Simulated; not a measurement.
# DyGe3P: a trial structure relaxed

Aim: relax a trial structure of DyGe3P and see where it ends.

Program: an electronic-structure code. Level of theory: DFT PBE, scalar-relativistic, plane waves, PAW; 4f electrons in the core of a trivalent norm-conserving potential. These are calculated values, not measurements.

## (1) The starting structure

It takes space group P4/mmm (No. 123, tetragonal). The conventional cell has a = 4.142 Å, b = 4.142 Å, c = 7.405 Å, α = 90.00°, β = 90.00°, γ = 90.00°. Dy (site symmetry 4/mmm) has 8 Ge at 3.17 Å as nearest neighbours. Ge (site symmetry 4mm) is surrounded by 1 Ge at 2.45 Å and 1 P at 2.48 Å. Ge (site symmetry 4/mmm) is surrounded by 4 P at 2.93 Å. Around P (site symmetry 4/mmm) lie 6 Ge at 2.48 to 2.93 Å.

Structure file:

```
CELL_PARAMETERS angstrom
4.14245 0.00000 0.00000
0.00000 4.14245 0.00000
0.00000 0.00000 7.40526
ATOMIC_POSITIONS crystal
Dy 0.00000 0.00000 0.00000
Ge 0.50000 0.50000 0.83469
Ge 0.50000 0.50000 0.16531
Ge 0.00000 0.00000 0.50000
P 0.50000 0.50000 0.50000
```

The cell is invented: random cell by space group and Wyckoff sites (P4/mmm, No. 123). The dimensions are guesses.

## (2) The guess as it stands, on a coarse mesh

input.yaml

```yaml
crystal:
  lattice:
    - [4.14245012, 0.0, 0.0]
    - [0.0, 4.14245012, 0.0]
    - [0.0, 0.0, 7.40526468]
  atoms:
    - { symbol: Dy, position: [0.0, 0.0, 0.0] }
    - { symbol: Ge, position: [0.5, 0.5, 0.83469483] }
    - { symbol: Ge, position: [0.5, 0.5, 0.16530517] }
    - { symbol: Ge, position: [0.0, 0.0, 0.5] }
    - { symbol: P, position: [0.5, 0.5, 0.5] }
basis:
  ecutwfc: 630
kpoints:
  mp_grid: { grid: [4, 4, 4] }
hamiltonian:
  xc: pbe
  pseudopotentials:
    kind: paw
    paw: { Dy: "pseudopotentials/pbe/nc/lanthanide_3plus/Dy.nc.paw" }
scf:
  occupations: { method: gaussian, width: 0.1 }
  lower_state_search: "off"
output:
  forces: true
  stress: true
  eigenvalues: true
```

The run is started by

```sh
dft run input.yaml --threads 1 --pin off --max-ram 2560MiB --backend cpu --events-out ev --progress --plain --runs-dir out
```

Output, shortened:

```text
Warning: RAYON_NUM_THREADS=1 ignored (pool sized by the plan → 1); use --threads N
Dy: read from a norm-conserving record beside PAW files; such a site has no one-centre terms, and under a hybrid no exact exchange with its core (scaled_semilocal), whatever hamiltonian.pseudopotentials.frozen_core_exchange says
[...]
Pseudopotentials: kind: paw
Pseudopotential: Dy, nc, valence charge 11, recommended cutoff 625.861884 eV (normal), <dir>
Pseudopotential: Ge, paw, valence charge 14, recommended cutoff 420 eV (normal), Ge.paw
Pseudopotential: P, paw, valence charge 5, recommended cutoff 420 eV (normal), P.paw
Functional definition: PBE
[...]
Crystal: 5 atoms, lattice volume = 127.074 Å³
[...]
SCF converged after 11 iterations
Free energy (F): -14821.197121 eV
[...]
E sigma→0 (E₀):  -14821.184479 eV
Entropy (-TS):   -0.025283 eV (-5.057 meV/atom)
Fermi energy:    7.630789 eV
[...]
--- Forces (eV/Å), atoms counted from 1 ---
  atom   1  Dy     0.00000000     0.00000000     0.00000000
  atom   2  Ge    -0.00000000     0.00000000    -0.91646310
  atom   3  Ge    -0.00000000     0.00000000     0.91646310
  atom   4  Ge     0.00000000     0.00000000     0.00000000
  atom   5  P      0.00000000    -0.00000000     0.00000000
[...]
--- Stress (GPa, compression-positive) ---
       -8.408278       0.000000       0.000000
        0.000000      -8.408278       0.000000
        0.000000       0.000000      -3.276258
  P = ⅓ Tr σ = -6.6976 GPa (-66.976 kbar)
--- Band table (eV; the first three rows and the last of 18) ---
[...]
```

It took 3.5 s on 1 thread of AMD EPYC 9R45 (Zen 5), shared host; peak memory 0.51 GiB.

Read-out: pressure -6.7 GPa, largest force 0.92 eV/Å, gap on this mesh none (metal). A guess like this is first relaxed loosely on the coarse mesh.

## (3) Coarse relaxation

input.yaml, as its differences from that of step 2:

```diff
@@ -27 +27,6 @@
   eigenvalues: true
+relax:
+  adjacent_minimum: "off"
+  f_tol: 0.04
+  max_steps: 70
+  cell: { stress_tol: 0.4 }
```

The run is started by

```sh
dft run input.yaml --threads 1 --pin off --max-ram 2560MiB --backend cpu --events-out ev --progress --plain --runs-dir out
```

Output:

```text
Warning: RAYON_NUM_THREADS=1 ignored (pool sized by the plan → 1); use --threads N
Dy: read from a norm-conserving record beside PAW files; such a site has no one-centre terms, and under a hybrid no exact exchange with its core (scaled_semilocal), whatever hamiltonian.pseudopotentials.frozen_core_exchange says
Engine: dft, x86_64-unknown-linux-gnu
[... 5 set-up lines as earlier in the session ...]
  parameter kappa = 0.804
  parameter beta = 0.06672455060314922
  exchange = pbe_x(kappa = kappa, mu = beta*pi^2/3)
  correlation = pbe_c(beta = beta)
Crystal: 5 atoms, lattice volume = 127.074 Å³
Basis set: ecut = 630 eV, 4563 PW (Γ), exchange–correlation on 72×72×128 points (8 copies of the dense FFT grid, shifted against one another)
Bands: 35, of which v1, the nominal top of the filled ones, is band 29 counted from 1 (28 counted from 0)
Symmetry: 16 space group operations
Space group: P4/mmm (ITA 123), of the structure as read, at distance tolerance 5.0e-5 Å
k-points: 18 of 64
Non-local potential: Dy, projectors of the file, l = 0: 2, l = 1: 2, l = 2: 2, l = 3: 1
Non-local potential: Ge, projectors of the file, l = 0: 2, l = 1: 2, l = 2: 3, l = 3: 1
Non-local potential: P, projectors of the file, l = 0: 2, l = 1: 2, l = 2: 2
PAW form: soft (Blöchl's): semilocal exchange-correlation on the pseudo side does not see the compensation charge
PAW one-centre angular grid: Ge, 590 points (default); XC on 64 Gauss nodes
PAW one-centre angular grid: P, 110 points (default); XC on 64 Gauss nodes
Initial density: superposition of atomic densities (chi_scale 0.1, normalization cell, long waves kept (reshape's long-wave potential 0.13 eV rms))
Initial wavefunctions: pseudopotential atomic-orbital guess
Functional: x = pbe(κ = 0.804, μ = 0.2195149727645171), c = pbe(β = 0.06672455060314922)
SCF iter   1: F=—  HF=-14823.887847 eV  |F-HF|=—  |Δ(HF+E_count)|=         —  Δρ=4.62e-2  dr2=2.21e1  ethr=3.10e-3  ⟨swp⟩=6.7  Hψ=2926  notcnv=0
preconditioner: auto → Kerker (q_TF=auto, 2.394 Å⁻¹)  [metal: Δε(μ)=0.047 eV  Ē_g=6.040 eV  σ=0.100 eV  W_gap=0.26  n_scr=36 (ndim 8)  ℏωp=14.7 eV  f_vac=0.000  D(μ)=5.19/eV (n_scr^D=38)]
SCF iter   2: F=—  HF=-14821.986089 eV  |F-HF|=—  |Δ(HF+E_count)|=    1.90e0  Δρ=2.20e-2  dr2=4.83e0  ethr=3.10e-3  ⟨swp⟩=4.6  Hψ=1365  notcnv=0  defer=18
SCF iter   3: F=—  HF=-14821.286463 eV  |F-HF|=—  |Δ(HF+E_count)|=   7.00e-1  Δρ=8.46e-3  dr2=7.27e-1  ethr=3.10e-3  ⟨swp⟩=3.3  Hψ=980  notcnv=0  defer=18
SCF iter   4: F=—  HF=-14821.202678 eV  |F-HF|=—  |Δ(HF+E_count)|=   8.38e-2  Δρ=3.91e-3  dr2=3.02e-2  ethr=1.25e-3  ⟨swp⟩=3.9  Hψ=1065  notcnv=0  defer=17
SCF iter   5: F=—  HF=-14821.199078 eV  |F-HF|=—  |Δ(HF+E_count)|=   3.60e-3  Δρ=1.79e-3  dr2=8.58e-3  ethr=5.21e-5  ⟨swp⟩=3.0  Hψ=1329  notcnv=0  defer=15
SCF iter   6: F=—  HF=-14821.197449 eV  |F-HF|=—  |Δ(HF+E_count)|=   1.63e-3  Δρ=8.39e-4  dr2=3.28e-3  ethr=1.48e-5  ⟨swp⟩=2.1  Hψ=1112  notcnv=0  defer=15
SCF iter   7: F=—  HF=-14821.197027 eV  |F-HF|=—  |Δ(HF+E_count)|=   4.22e-4  Δρ=2.94e-4  dr2=1.83e-4  ethr=5.65e-6  ⟨swp⟩=2.6  Hψ=1141  notcnv=0  defer=15
SCF iter   8: F=—  HF=-14821.197059 eV  |F-HF|=—  |Δ(HF+E_count)|=   3.23e-5  Δρ=8.47e-5  dr2=2.76e-5  ethr=3.16e-7  ⟨swp⟩=3.1  Hψ=1199  notcnv=0  defer=15
SCF iter   9: F=—  HF=-14821.197122 eV  |F-HF|=—  |Δ(HF+E_count)|=   6.22e-5  Δρ=3.74e-5  dr2=2.52e-6  ethr=4.77e-8  ⟨swp⟩=2.6  Hψ=1219  notcnv=0  defer=15
SCF iter  10: F=—  HF=-14821.197121 eV  |F-HF|=—  |Δ(HF+E_count)|=   7.43e-7  Δρ=1.52e-5  dr2=3.59e-7  ethr=4.34e-9  ⟨swp⟩=2.9  Hψ=1552  notcnv=0  defer=15
SCF iter  11: F=-14821.197121 eV  HF=-14821.197121 eV  |F-HF|=3.97e-9  |Δ(HF+E_count)|=   5.14e-8  Δρ=2.50e-6  dr2=1.24e-8  ethr=1.72e-10  ⟨swp⟩=13.7  Hψ=3510  notcnv=0
SCF 1 converged in 11 iterations: F = -14821.197121 eV  dr2 = 1.24e-8
relax step   1: F+E_penalty+E_count = -14821.19712075 eV  Δ(F+E_penalty+E_count) = +0.000e0 eV  max|allowed force component| = 9.165e-1 eV/Å  Δτ_max = 0.0000 Å  P = -6.698 GPa  Ω = 127.074 Å³  (11 SCF iters, dr2 threshold 1.00e-7 eV, accepted)
Crystal: 5 atoms, lattice volume = 113.679 Å³
Basis set: ecut = 630 eV, 4049 PW (Γ), exchange–correlation on 72×72×128 points (8 copies of the dense FFT grid, shifted against one another)
Initial density: handed on by an earlier stage of this run
Initial wavefunctions: those handed on with the density
iter 1 solved again at ethr=2.02e-3 eV; its pass at ethr=3.10e-3 eV (dr2=1.17e0 eV) is discarded
SCF iter   1: F=—  HF=-14821.950286 eV  |F-HF|=—  |Δ(HF+E_count)|=         —  Δρ=1.12e-2  dr2=1.17e0  ethr=2.02e-3  ⟨swp⟩=1.5  Hψ=3599  notcnv=0
preconditioner: auto → Kerker (q_TF=auto, 2.439 Å⁻¹)  [metal: Δε(μ)=0.099 eV  Ē_g=19.420 eV  σ=0.100 eV  W_gap=0.48  n_scr=36 (ndim 8)  ℏωp=26.1 eV  f_vac=0.000  D(μ)=2.52/eV (n_scr^D=16)]
SCF iter   2: F=—  HF=-14821.840983 eV  |F-HF|=—  |Δ(HF+E_count)|=   1.09e-1  Δρ=6.70e-3  dr2=4.43e-1  ethr=2.02e-3  ⟨swp⟩=2.6  Hψ=850  notcnv=0
SCF iter   3: F=—  HF=-14821.781953 eV  |F-HF|=—  |Δ(HF+E_count)|=   5.90e-2  Δρ=2.27e-3  dr2=7.73e-3  ethr=7.64e-4  ⟨swp⟩=3.3  Hψ=1195  notcnv=0  defer=12
SCF iter   4: F=—  HF=-14821.780076 eV  |F-HF|=—  |Δ(HF+E_count)|=   1.88e-3  Δρ=8.78e-4  dr2=1.23e-3  ethr=1.33e-5  ⟨swp⟩=2.7  Hψ=1329  notcnv=0  defer=13
SCF iter   5: F=—  HF=-14821.780098 eV  |F-HF|=—  |Δ(HF+E_count)|=   2.21e-5  Δρ=3.83e-4  dr2=5.90e-4  ethr=2.12e-6  ⟨swp⟩=2.5  Hψ=1166  notcnv=0  defer=13
SCF iter   6: F=—  HF=-14821.779990 eV  |F-HF|=—  |Δ(HF+E_count)|=   1.08e-4  Δρ=1.32e-4  dr2=2.56e-5  ethr=1.02e-6  ⟨swp⟩=2.4  Hψ=1147  notcnv=0  defer=13
SCF iter   7: F=—  HF=-14821.780037 eV  |F-HF|=—  |Δ(HF+E_count)|=   4.76e-5  Δρ=3.81e-5  dr2=2.52e-6  ethr=4.42e-8  ⟨swp⟩=2.9  Hψ=1394  notcnv=0  defer=13
SCF iter   8: F=-14821.780037 eV  HF=-14821.780037 eV  |F-HF|=2.05e-7  |Δ(HF+E_count)|=   5.52e-8  Δρ=1.22e-5  dr2=2.12e-7  ethr=8.62e-10  ⟨swp⟩=12.0  Hψ=3280  notcnv=0
SCF 2 converged in 8 iterations: F = -14821.780037 eV  dr2 = 2.12e-7
relax step   2: F+E_penalty+E_count = -14821.78003701 eV  Δ(F+E_penalty+E_count) = -5.829e-1 eV  max|allowed force component| = 5.312e-1 eV/Å  Δτ_max = 0.0450 Å  P = -2.604 GPa  Ω = 113.679 Å³  energy of the carried Pulay correction = +2.389e-3 eV  (8 SCF iters, dr2 threshold 5.00e-7 eV, accepted)
Crystal: 5 atoms, lattice volume = 104.114 Å³
Basis set: ecut = 630 eV, 3735 PW (Γ), exchange–correlation on 72×72×128 points (8 copies of the dense FFT grid, shifted against one another)
iter 1 solved again at ethr=1.40e-3 eV; its pass at ethr=3.10e-3 eV (dr2=8.14e-1 eV) is discarded
SCF iter   1: F=—  HF=-14822.044512 eV  |F-HF|=—  |Δ(HF+E_count)|=         —  Δρ=1.01e-2  dr2=8.21e-1  ethr=1.40e-3  ⟨swp⟩=1.7  Hψ=3784  notcnv=0
preconditioner: auto → Resta (q_TF=auto, 2.475 Å⁻¹)  ε∞=2.9  [insulator: Δε(μ)=0.100 eV  Ē_g=19.606 eV  σ=0.100 eV  W_gap=0.52  n_scr=28 (ndim 8)  ℏωp=27.2 eV  f_vac=0.000  D(μ)=2.83/eV (n_scr^D=16)  ε∞_Penn≈2.9]
SCF iter   2: F=—  HF=-14821.956098 eV  |F-HF|=—  |Δ(HF+E_count)|=   8.84e-2  Δρ=4.05e-3  dr2=5.34e-2  ethr=1.40e-3  ⟨swp⟩=3.6  Hψ=988  notcnv=0  defer=1
preconditioner: auto → Kerker (q_TF=auto, 2.475 Å⁻¹)  [metal: Δε(μ)=0.042 eV  Ē_g=19.687 eV  σ=0.100 eV  W_gap=0.23  n_scr=28 (ndim 8)  ℏωp=27.2 eV  f_vac=0.000  D(μ)=3.54/eV (n_scr^D=28)]
SCF iter   3: F=—  HF=-14821.948681 eV  |F-HF|=—  |Δ(HF+E_count)|=   7.42e-3  Δρ=2.60e-3  dr2=7.50e-3  ethr=9.21e-5  ⟨swp⟩=2.3  Hψ=1110  notcnv=0  defer=3
SCF iter   4: F=—  HF=-14821.948308 eV  |F-HF|=—  |Δ(HF+E_count)|=   3.73e-4  Δρ=4.70e-4  dr2=3.60e-4  ethr=1.29e-5  ⟨swp⟩=2.1  Hψ=881  notcnv=0  defer=4
SCF iter   5: F=—  HF=-14821.948260 eV  |F-HF|=—  |Δ(HF+E_count)|=   4.85e-5  Δρ=3.00e-4  dr2=7.88e-5  ethr=6.20e-7  ⟨swp⟩=2.3  Hψ=1152  notcnv=0  defer=4
SCF iter   6: F=—  HF=-14821.948268 eV  |F-HF|=—  |Δ(HF+E_count)|=   8.34e-6  Δρ=9.43e-5  dr2=3.27e-5  ethr=1.36e-7  ⟨swp⟩=2.9  Hψ=1227  notcnv=0  defer=4
SCF iter   7: F=—  HF=-14821.948265 eV  |F-HF|=—  |Δ(HF+E_count)|=   3.28e-6  Δρ=3.29e-5  dr2=2.75e-6  ethr=5.63e-8  ⟨swp⟩=2.1  Hψ=733  notcnv=0  defer=4
SCF iter   8: F=-14821.948264 eV  HF=-14821.948264 eV  |F-HF|=5.39e-7  |Δ(HF+E_count)|=   2.68e-7  Δρ=1.09e-5  dr2=4.85e-7  ethr=8.62e-10  ⟨swp⟩=11.5  Hψ=3413  notcnv=0
SCF 3 converged in 8 iterations: F = -14821.948264 eV  dr2 = 4.85e-7
relax step   3: F+E_penalty+E_count = -14821.94826377 eV  Δ(F+E_penalty+E_count) = -1.682e-1 eV  max|allowed force component| = 4.029e-1 eV/Å  Δτ_max = 0.0686 Å  P = +2.378 GPa  Ω = 104.114 Å³  energy of the carried Pulay correction = +4.265e-3 eV  (8 SCF iters, dr2 threshold 5.00e-7 eV, accepted)
[... 12 lines left out ...]
relax step   4: F+E_penalty+E_count = -14822.00475382 eV  Δ(F+E_penalty+E_count) = -5.649e-2 eV  max|allowed force component| = 2.541e-2 eV/Å  Δτ_max = 0.0732 Å  P = -0.826 GPa  Ω = 108.973 Å³  energy of the carried Pulay correction = +3.293e-3 eV  (7 SCF iters, dr2 threshold 5.00e-7 eV, accepted)
[... 11 lines left out ...]
relax step   5: F+E_penalty+E_count = -14822.01352550 eV  Δ(F+E_penalty+E_count) = -8.772e-3 eV  max|allowed force component| = 5.768e-2 eV/Å  Δτ_max = 0.0230 Å  P = -0.326 GPa  Ω = 107.995 Å³  energy of the carried Pulay correction = +3.486e-3 eV  (6 SCF iters, dr2 threshold 5.00e-7 eV, accepted)
[... 10 lines left out ...]
relax step   6: F+E_penalty+E_count = -14822.01499928 eV  Δ(F+E_penalty+E_count) = -1.474e-3 eV  max|allowed force component| = 3.789e-2 eV/Å  Δτ_max = 0.0138 Å  P = +0.096 GPa  Ω = 107.353 Å³  energy of the carried Pulay correction = +3.613e-3 eV  (5 SCF iters, dr2 threshold 5.00e-7 eV, accepted)
Basis set: ecut = 630 eV, 3847 PW (Γ), exchange–correlation on 64×64×128 points (8 copies of the dense FFT grid, shifted against one another)
Initial wavefunctions: pseudopotential atomic-orbital guess (no wavefunctions were taken with the density)
iter 1 solved again at ethr=1.60e-7 eV; its pass at ethr=3.10e-3 eV (dr2=9.29e-5 eV) is discarded
SCF iter   1: F=—  HF=-14822.014084 eV  |F-HF|=—  |Δ(HF+E_count)|=         —  Δρ=1.33e-4  dr2=1.42e-6  ethr=1.60e-7  ⟨swp⟩=5.8  Hψ=4867  notcnv=0
preconditioner: auto → Resta (q_TF=auto, 2.462 Å⁻¹)  ε∞=2.9  [insulator: Δε(μ)=0.160 eV  Ē_g=19.561 eV  σ=0.100 eV  W_gap=0.73  n_scr=30 (ndim 8)  ℏωp=26.8 eV  f_vac=0.000  D(μ)=2.94/eV (n_scr^D=16)  ε∞_Penn≈2.9]
SCF iter   2: F=—  HF=-14822.014218 eV  |F-HF|=—  |Δ(HF+E_count)|=   1.33e-4  Δρ=6.79e-5  dr2=3.73e-7  ethr=2.44e-9  ⟨swp⟩=3.1  Hψ=1303  notcnv=0
SCF iter   3: F=—  HF=-14822.014230 eV  |F-HF|=—  |Δ(HF+E_count)|=   1.23e-5  Δρ=7.89e-6  dr2=9.96e-8  ethr=6.43e-10  ⟨swp⟩=2.2  Hψ=1203  notcnv=0
SCF iter   4: F=—  HF=-14822.014230 eV  |F-HF|=—  |Δ(HF+E_count)|=   4.00e-8  Δρ=1.85e-6  dr2=1.15e-8  ethr=1.72e-10  ⟨swp⟩=2.9  Hψ=1241  notcnv=0
SCF iter   5: F=-14822.014230 eV  HF=-14822.014230 eV  |F-HF|=3.90e-9  |Δ(HF+E_count)|=  9.77e-10  Δρ=1.24e-6  dr2=7.02e-10  ethr=5.52e-12  ⟨swp⟩=8.7  Hψ=2796  notcnv=0
SCF 7 converged in 5 iterations: F = -14822.014230 eV  dr2 = 7.02e-10
relax step   7: F+E_penalty+E_count = -14822.01423001 eV  Δ(F+E_penalty+E_count) = +7.693e-4 eV  max|allowed force component| = 3.791e-2 eV/Å  Δτ_max = 0.0000 Å  P = +0.079 GPa  Ω = 107.353 Å³  stress off target by 1.19e-1 GPa  SCF on the basis re-selected at this cell (its energy is not comparable with the rows above)  (5 SCF iters)
basis re-selected at this cell: Δ(F+E_penalty+E_count) = +7.693e-4 eV, ΔP = -0.017 GPa vs the last step (what re-selecting the basis moved, of the pressure what is left beyond the Pulay correction that the steps carried, after the strain that the cell walked since its last selection, with what the two solves' SCF thresholds leave and, on support functions, any second-order correction that the steps lacked; it is no measure of the basis error at this ecutwfc). The dense FFT grid was sized anew with the basis: this SCF ran on 32×32×64 points, the steps before it on 36×36×64, so part of this shift can come from that change (see relax.cell in the input reference). This SCF's stress stands 1.19e-1 GPa from its target on what of the cell is left free (relax.cell.stress_tol is 4.00e-1 GPa) and its largest allowed force component is 3.79e-2 eV/Å (relax.f_tol is 4.00e-2 eV/Å): within both
SCF converged after 5 iterations
Free energy (F): -14822.014230 eV
Harris-Foulkes:  -14822.014230 eV  (|F-HF|=3.90e-9)
Internal energy: -14821.999555 eV  (E = F + TS)
E sigma→0 (E₀):  -14822.006893 eV
Entropy (-TS):   -0.014675 eV (-2.935 meV/atom)
Fermi energy:    9.897763 eV
--- Per-component energies (eV) ---
  E_band       = -492.145008
  E_kinetic    = 689.223741
  E_local      = -7631.417296  (includes V_loc(G=0)·N_el)
  E_nonlocal   = 1306.008056
  E_hartree    = 3265.967262
  E_xc         = -585.840972
  E_vxc        = -455.102288  (∫ρ·V_xc dr)
  E_paw        = -6621.516941  (= ΣΔE_a)
  E_vpaw       = -932.791469  (= ΣTr[D̂ρ^β])
  E_aug_tail   = 0.000189  (compensation charges beyond the density's cutoff)
  E_ewald      = -5244.423594
  E_smearing   = -0.014675  (= −TS)
  E_closure    = -0.000000  (closes the sum)
  Σ components = -14822.014230   (vs F -14822.014230, Δ=0.00e0)
--- Forces (eV/Å), atoms counted from 1 ---
  atom   1  Dy    -0.00000000     0.00000000    -0.00000000
  atom   2  Ge    -0.00000000     0.00000000    -0.03790737
  atom   3  Ge     0.00000000     0.00000000     0.03790737
  atom   4  Ge    -0.00000000     0.00000000     0.00000000
  atom   5  P     -0.00000000     0.00000000     0.00000000
  max |Σ_I F_I| component: 6.94e-18 eV/Å
--- Stress (GPa, compression-positive) ---
        0.118923       0.000000      -0.000000
        0.000000       0.118923       0.000000
       -0.000000       0.000000      -0.002060
  P = ⅓ Tr σ = 0.0786 GPa (0.786 kbar)
--- Band table (eV; the first three rows and the last of 18) ---
  k-point 0: bands = ["-37.4809", "-14.7631", "-14.7393", "-14.7393", "-14.7212", "-14.7190", "-14.5658", "-14.5260", "-14.5260", "-14.5185", "-14.4937", "-14.4937", "-14.4770", "-14.4743", "-14.4731", "-14.4702", "-13.3911", "-13.1544", "-13.1544", "-3.2010", "0.6652", "0.9367", "5.1547", "7.1273", "7.1273", "7.6331", "8.3386", "9.6999", "10.3674", "10.3674", "11.2117", "11.7488", "11.7488", "13.5980", "13.6196"]
  k-point 1: bands = ["-37.4809", "-14.7632", "-14.7393", "-14.7393", "-14.7212", "-14.7190", "-14.5646", "-14.5257", "-14.5257", "-14.5197", "-14.4939", "-14.4939", "-14.4770", "-14.4743", "-14.4731", "-14.4702", "-13.3912", "-13.1544", "-13.1544", "-3.1653", "-0.0608", "2.0116", "5.0719", "6.0414", "7.1172", "7.1172", "9.7073", "10.1083", "10.5374", "10.5374", "11.0209", "11.4948", "11.4948", "13.4974", "13.6928"]
  k-point 2: bands = ["-37.4809", "-14.7633", "-14.7393", "-14.7393", "-14.7212", "-14.7190", "-14.5633", "-14.5255", "-14.5255", "-14.5210", "-14.4942", "-14.4942", "-14.4771", "-14.4743", "-14.4731", "-14.4702", "-13.3912", "-13.1544", "-13.1544", "-3.1272", "-0.3772", "2.9949", "4.4214", "5.4619", "7.1072", "7.1072", "9.7148", "10.4185", "10.9749", "10.9749", "10.9818", "10.9818", "12.2844", "13.3912", "13.5210"]
  k-point 17: bands = ["-37.4613", "-14.7537", "-14.7425", "-14.7425", "-14.7368", "-14.7014", "-14.5580", "-14.5434", "-14.5434", "-14.5074", "-14.5064", "-14.4969", "-14.4969", "-14.4823", "-14.4558", "-14.4540", "-13.3518", "-13.3518", "-13.3032", "-0.8580", "1.1034", "2.5973", "4.2997", "4.2997", "4.9035", "5.6424", "7.8295", "7.8295", "8.1860", "8.1860", "9.2666", "14.1823", "14.1823", "14.1895", "14.6310"]
--- Relaxed structure (6 steps of the walk, 6 accepted, 1 SCFs on fresh bases) ---
  F+E_penalty+E_count = -14822.01423001 eV   max|allowed force component| = 3.791e-2 eV/Å   (the final SCF, on the basis selected at the relaxed cell)
  cell:  # Å, volume = 107.3527 Å³
    - [3.7356001879379814, -3.501069851647932e-33, 0.0]
    - [-9.521323109297492e-34, 3.7356001879379814, 0.0]
    - [0.0, 0.0, 7.6929370302603095]
  atoms:
    - { symbol: Dy, position: [2.8164304103276207e-34, -3.3053284413182024e-36, 0.0] }
    - { symbol: Ge, position: [0.49999999999999994, 0.49999999999999994, 0.8082043686109067] }
    - { symbol: Ge, position: [0.49999999999999994, 0.49999999999999994, 0.1917956313890934] }
    - { symbol: Ge, position: [-2.0507565252398435e-34, 2.793184144366701e-35, 0.5] }
    - { symbol: P, position: [0.49999999999999994, 0.49999999999999994, 0.5] }
```

Run time: 23 s. Hardware: 1 thread of AMD EPYC 9R45 (Zen 5), shared host; peak memory 0.53 GiB.

The steps of the relaxation:

| step | energy from step 1 (eV/cell) | largest force component (eV/Å) | pressure (GPa) | volume (Å³) |
| --- | --- | --- | --- | --- |
| 1 | 0.0000 | 0.9165 | -6.70 | 127.07 |
| 2 | -0.5829 | 0.5312 | -2.60 | 113.68 |
| 3 | -0.7511 | 0.4029 | 2.38 | 104.11 |
| 4 | -0.8076 | 0.0254 | -0.83 | 108.97 |
| 5 | -0.8164 | 0.0577 | -0.33 | 107.99 |
| 6 | -0.8179 | 0.0379 | 0.10 | 107.35 |
| 7 | -0.8171 | 0.0379 | 0.08 | 107.35 |

Step 1 is the start. Step 7 repeats the geometry before it on a plane-wave basis chosen anew for that cell, so its energy need not be comparable with the rows above.

|  | before | after | change |
| --- | --- | --- | --- |
| a (Å) | 4.142 | 3.736 | -9.8 % |
| b (Å) | 4.142 | 3.736 | -9.8 % |
| c (Å) | 7.405 | 7.693 | +3.9 % |
| volume (Å³/atom) | 25.41 | 21.47 | -15.5 % |
| shortest distance (Å) | 2.448 | 2.371 | -3.2 % |
| space group (0.01 Å) | P4/mmm | P4/mmm | same |

The run keeps the 16 symmetry operations of the start, so it could not have lowered the symmetry.

[end of part 1 of 2]
